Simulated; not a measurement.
# AsH4NSi: saddle search for pyramidal inversion in Python

Aim: a saddle search for pyramidal inversion, for AsH4NSi, run from a script. SMILES: N1[SiH2][AsH]1.

Program: an electronic-structure code, driven from Python. Level of theory: MP2/def2-SVP. These are calculated values, not measurements.

## 1. The structure

Bond lengths: N1–Si2 1.802 Å, N1–As3 1.838 Å, Si2–As3 2.294 Å, N1–H4 1.039 Å, Si2–H5 1.480 Å, Si2–H6 1.478 Å, As3–H7 1.599 Å. Angles: N1–Si2–As3 51.6°, N1–Si2–H5 112.5°, N1–Si2–H6 111.8°, As3–Si2–H5 114.9°, As3–Si2–H6 116.3°, H5–Si2–H6 126.0°, Si2–N1–As3 78.1°, Si2–N1–H4 101.8°, As3–N1–H4 104.2°, N1–As3–Si2 50.2°, N1–As3–H7 92.2°, Si2–As3–H7 92.2°.

No structure file is read: the coordinates are typed or built in the script.

## 2. The script

ts_ash4nsi.py

```python
"""Saddle point for pyramidal inversion in AsH4NSi."""

import itertools

import dft as az
from ase.data import atomic_numbers, covalent_radii
import numpy as np

BASIS_SET = "def2-SVP"
METHOD = "mp2"

GEOMETRY = """
N    -0.73130   -0.79370    0.07650
Si   -0.05860    0.87500   -0.01480
As    0.99430   -1.11150   -0.46950
H    -1.28940   -0.84510   -0.79830
H    -0.53660    1.61450   -1.20470
H     0.17380    1.44690    1.32770
H     1.50910   -1.25410    1.03740
"""


def main() -> None:
    system = az.Crystal.molecule()
    for line in GEOMETRY.strip().splitlines():
        symbol, *xyz = line.split()
        system = system.atom(symbol, [float(v) for v in xyz])

    model = (
        system.calculation()
        .basis(gaussian=BASIS_SET)
        .correlation(METHOD)
    )
    symbols = [site.symbol for site in system.cartesian_sites]
    start = np.array([site.position_ang for site in system.cartesian_sites], dtype=float)
    summary = model.relax(force_tolerance=0.005).run().report
    end = np.array(summary["positions_ang"])

    # start with the apex atom pushed most of the way into the plane of its neighbours
    a, b, d = end[[1, 2, 3]]
    normal = np.cross(b - a, d - a)
    normal /= np.linalg.norm(normal)
    flat = end.copy()
    flat[0] -= 0.8 * ((end[0] - a) @ normal) * normal
    guess = np.zeros_like(flat)
    guess[0] = normal
    near = az.Crystal.molecule()
    for symbol, place in zip(symbols, flat):
        near = near.atom(symbol, place.tolist())
    search = (
        near.calculation()
        .basis(gaussian=BASIS_SET)
        .correlation(METHOD)
        .saddle(mode_guess=guess.tolist(), force_tolerance=0.01, max_steps=40)
    )
    steps = []
    top = search.session().plan().execute(on_event=lambda e: steps.append(e["data"]) if e["event"] == "saddle_step" else None).report
    for s in steps:
        print(f"step {s['step']:2d}  E = {s['lagrangian_ev']:.5f} eV  force {s['allowed_force_max_ev_ang']:.4f} eV/A  curvature {s['curvature_ev_ang2']:.3f} eV/A^2")
    print(f"minimum {summary['free_energy_ev']:.5f} eV, saddle {top['free_energy_ev']:.5f} eV")
    print(f"electronic barrier {(top['free_energy_ev'] - summary['free_energy_ev']):.2f} eV")
    saddle = np.array(top["positions_ang"])
    # pairs closer than 1.2 times the sum of covalent radii, before or after
    radius = [covalent_radii[atomic_numbers[s]] for s in symbols]
    span = lambda where, i, j: np.linalg.norm(where[i] - where[j])
    bonded = [(i, j) for i, j in itertools.combinations(range(len(symbols)), 2) if min(span(end, i, j), span(saddle, i, j)) < 1.2 * (radius[i] + radius[j])]
    print("pair        before    after (A)")
    for i, j in bonded:
        print(f"{symbols[i]}{i}-{symbols[j]}{j}".ljust(10), f"{span(end, i, j):8.4f} {span(saddle, i, j):8.4f}")
    for first, second in list(itertools.combinations(bonded, 2)):
        shared = set(first) & set(second)
        if shared and symbols[(j := shared.pop())] != "H":
            i, k = sorted((set(first) | set(second)) - {j})
            u, v = saddle[i] - saddle[j], saddle[k] - saddle[j]
            angle = np.degrees(np.arccos(np.clip(u @ v / np.linalg.norm(u) / np.linalg.norm(v), -1, 1)))
            print(f"final angle {symbols[i]}{i}-{symbols[j]}{j}-{symbols[k]}{k}: {angle:.2f} deg")


if __name__ == "__main__":
    main()
```

## 3. The calls as engine input

The package turns the script's settings into the engine's input (first run):

```yaml
crystal:
  periodic: [false, false, false]
  atoms:
    - { symbol: "N", position_ang: [-0.7313, -0.7937, 0.0765] }
    - { symbol: Si, position_ang: [-0.0586, 0.875, -0.0148] }
    - { symbol: As, position_ang: [0.9943, -1.1115, -0.4695] }
    - { symbol: H, position_ang: [-1.2894, -0.8451, -0.7983] }
    - { symbol: H, position_ang: [-0.5366, 1.6145, -1.2047] }
    - { symbol: H, position_ang: [0.1738, 1.4469, 1.3277] }
    - { symbol: H, position_ang: [1.5091, -1.2541, 1.0374] }
basis:
  gaussian:
    orbitals: def2-SVP
correlation:
  method: mp2
relax:
  f_tol: 0.005
```

## 4. Launch

Command:

```console
python ts_ash4nsi.py
```

Standard output:

```text
RunWarning: saddle search: on two steps running the search has had no negative curvature along its mode to follow, on a curvature that misses the negative of saddle.curvature_tol by less than its residual: at step 4, +1.100 eV/Å² with a residual of 4.07e0 eV/Å² (extrapolated from the last [...]
RunWarning: saddle search: converged after 18 steps; from 7 of them it moved with no negative curvature along its mode to follow; the point found lies 0.226 Å from the start (the largest move of one atom). A search that has climbed so is the less sure of closing on the saddle that was [...]
step  1  E = -70203.84180 eV  force 6.4036 eV/A  curvature -12.574 eV/A^2
step  2  E = -70204.39143 eV  force 0.7668 eV/A  curvature -0.513 eV/A^2
step  3  E = -70204.44385 eV  force 0.7153 eV/A  curvature 2.348 eV/A^2
step  4  E = -70204.46248 eV  force 0.1308 eV/A  curvature 1.100 eV/A^2
step  5  E = -70204.46980 eV  force 0.0837 eV/A  curvature 0.920 eV/A^2
step  6  E = -70204.47171 eV  force 0.0791 eV/A  curvature 0.548 eV/A^2
step  7  E = -70204.46672 eV  force 0.1169 eV/A  curvature 0.124 eV/A^2
step  8  E = -70204.46586 eV  force 0.1117 eV/A  curvature -0.014 eV/A^2
step  9  E = -70204.46894 eV  force 0.0989 eV/A  curvature 0.022 eV/A^2
step 10  E = -70204.46994 eV  force 0.0511 eV/A  curvature -0.353 eV/A^2
step 11  E = -70204.46979 eV  force 0.0396 eV/A  curvature -0.693 eV/A^2
step 12  E = -70204.46800 eV  force 0.0590 eV/A  curvature -0.645 eV/A^2
step 13  E = -70204.46883 eV  force 0.0184 eV/A  curvature -0.819 eV/A^2
step 14  E = -70204.46887 eV  force 0.0154 eV/A  curvature -0.829 eV/A^2
step 15  E = -70204.46877 eV  force 0.0175 eV/A  curvature -0.859 eV/A^2
step 16  E = -70204.46862 eV  force 0.0209 eV/A  curvature -0.848 eV/A^2
step 17  E = -70204.46850 eV  force 0.0674 eV/A  curvature -1.013 eV/A^2
step 18  E = -70204.46860 eV  force 0.0095 eV/A  curvature -0.870 eV/A^2
minimum -70204.51859 eV, saddle -70204.46860 eV
electronic barrier 0.05 eV
pair        before    after (A)
N0-Si1       1.7334   1.6915
N0-As2       1.9707   1.9154
N0-H3        1.0187   1.0106
Si1-As2      2.3126   2.3373
Si1-H4       1.4782   1.4781
Si1-H5       1.4730   1.4790
As2-H6       1.5127   1.5251
final angle Si1-N0-As2: 80.53 deg
final angle Si1-N0-H3: 149.53 deg
final angle N0-Si1-As2: 53.93 deg
final angle N0-Si1-H4: 120.39 deg
final angle N0-Si1-H5: 119.79 deg
final angle As2-N0-H3: 129.65 deg
final angle N0-As2-Si1: 45.55 deg
final angle N0-As2-H6: 97.86 deg
final angle As2-Si1-H4: 120.17 deg
final angle As2-Si1-H5: 121.95 deg
final angle Si1-As2-H6: 95.16 deg
final angle H4-Si1-H5: 110.38 deg
```

(Warnings from the package without file and line, shortened.)

Wall time 6.8 min (1 thread of Arm Neoverse V2, shared host); peak memory 0.27 GiB.

## 5. Inputs of later runs

The engine's inputs for the other runs:

Run 2, against run 1:

```diff
@@ -4,7 +4,7 @@
-    - { symbol: "N", position_ang: [-0.7313, -0.7937, 0.0765] }
-    - { symbol: Si, position_ang: [-0.0586, 0.875, -0.0148] }
-    - { symbol: As, position_ang: [0.9943, -1.1115, -0.4695] }
-    - { symbol: H, position_ang: [-1.2894, -0.8451, -0.7983] }
-    - { symbol: H, position_ang: [-0.5366, 1.6145, -1.2047] }
-    - { symbol: H, position_ang: [0.1738, 1.4469, 1.3277] }
-    - { symbol: H, position_ang: [1.5091, -1.2541, 1.0374] }
+    - { symbol: "N", position_ang: [-0.7404105501854128, -0.622960660626423, -0.36172460127707806] }
+    - { symbol: Si, position_ang: [-0.062878263935228, 0.8565572454362564, -0.01548892704120352] }
+    - { symbol: As, position_ang: [1.1094848718734662, -1.0819433088417219, -0.4801785364055371] }
+    - { symbol: H, position_ang: [-1.4496108620851027, -1.0937135407159477, -0.6377625666659018] }
+    - { symbol: H, position_ang: [-0.31632350677676196, 1.7760521767406126, -1.1448652507935178] }
+    - { symbol: H, position_ang: [-0.004044336079646741, 1.5690559729383038, 1.2724238438328737] }
+    - { symbol: H, position_ang: [1.5481467634519017, -1.3654220885267236, 0.9394554981971188] }
@@ -16,2 +16,11 @@
-relax:
-  f_tol: 0.005
+saddle:
+  mode_guess:
+    - [0.05803335130708281, 0.2657729817118813, -0.9622873023832563]
+    - [0.0, 0.0, 0.0]
+    - [0.0, 0.0, 0.0]
+    - [0.0, 0.0, 0.0]
+    - [0.0, 0.0, 0.0]
+    - [0.0, 0.0, 0.0]
+    - [0.0, 0.0, 0.0]
+  f_tol: 0.01
+  max_steps: 40
```

## 6. Run by run

The 2 runs, in the order started:

```csv
run,kind of run,energy from run 1 (eV),SCF cycles in all,CPU time (s)
1,relaxation,0.0000,125,47
2,saddle search,0.0500,944,360
```

## 7. How the relaxation of run 1 went

Step by step:

| step | energy from step 1 (eV) | largest force component (eV/Å) |
| --- | --- | --- |
| 1 | 0.0000 | 2.8633 |
| 2 | -0.3188 | 1.1395 |
| 3 | -0.4102 | 0.6391 |
| 4 | -0.3851 | 0.9140 |
| 5 | -0.4512 | 0.1312 |
| 6 | -0.4593 | 0.2149 |
| 7 | -0.4569 | 0.1732 |
| 8 | -0.4647 | 0.0804 |
| 9 | -0.4651 | 0.0234 |
| 10 | -0.4653 | 0.0111 |
| 11 | -0.4653 | 0.0114 |
| 12 | -0.4653 | 0.0018 |

Step 1 is the start. Steps 4, 7 were tried and not accepted.

Before: Bond lengths: N1–Si2 1.802 Å, N1–As3 1.838 Å, Si2–As3 2.294 Å, N1–H4 1.039 Å, Si2–H5 1.480 Å, Si2–H6 1.478 Å, As3–H7 1.599 Å. Angles: N1–Si2–As3 51.6°, N1–Si2–H5 112.5°, N1–Si2–H6 111.8°, As3–Si2–H5 114.9°, As3–Si2–H6 116.3°, H5–Si2–H6 126.0°, Si2–N1–As3 78.1°, Si2–N1–H4 101.8°, As3–N1–H4 104.2°, N1–As3–Si2 50.2°, N1–As3–H7 92.2°, Si2–As3–H7 92.2°.

After: Bond lengths: N1–Si2 1.733 Å, N1–As3 1.971 Å, Si2–As3 2.313 Å, N1–H4 1.019 Å, Si2–H5 1.478 Å, Si2–H6 1.473 Å, As3–H7 1.513 Å. Angles: N1–Si2–As3 56.1°, N1–Si2–H5 121.0°, N1–Si2–H6 116.1°, As3–Si2–H5 117.1°, As3–Si2–H6 124.1°, H5–Si2–H6 112.0°, Si2–N1–As3 77.0°, Si2–N1–H4 125.9°, As3–N1–H4 114.3°, N1–As3–Si2 46.9°, N1–As3–H7 94.1°, Si2–As3–H7 96.6°.

## 8. Results

| quantity | value |
| --- | --- |
| runs compared | 2 |
| moves of the relaxation of run 1 | 9 |
| energy gained in run 1 | 0.465 eV |
| last largest force component of run 1 | 0.0018 eV/Å |

**Reading.** The dearest, run 2 (saddle search), took some 7.7 times as long as run 1 (relaxation). Run 1: The relaxation took 9 moves; the largest shift is 0.337 Å, of atom 4 (H). The energies are electronic: no zero-point or thermal terms, and the basis set is short of its limit. No separate frequency run checks the order of the saddle point. 
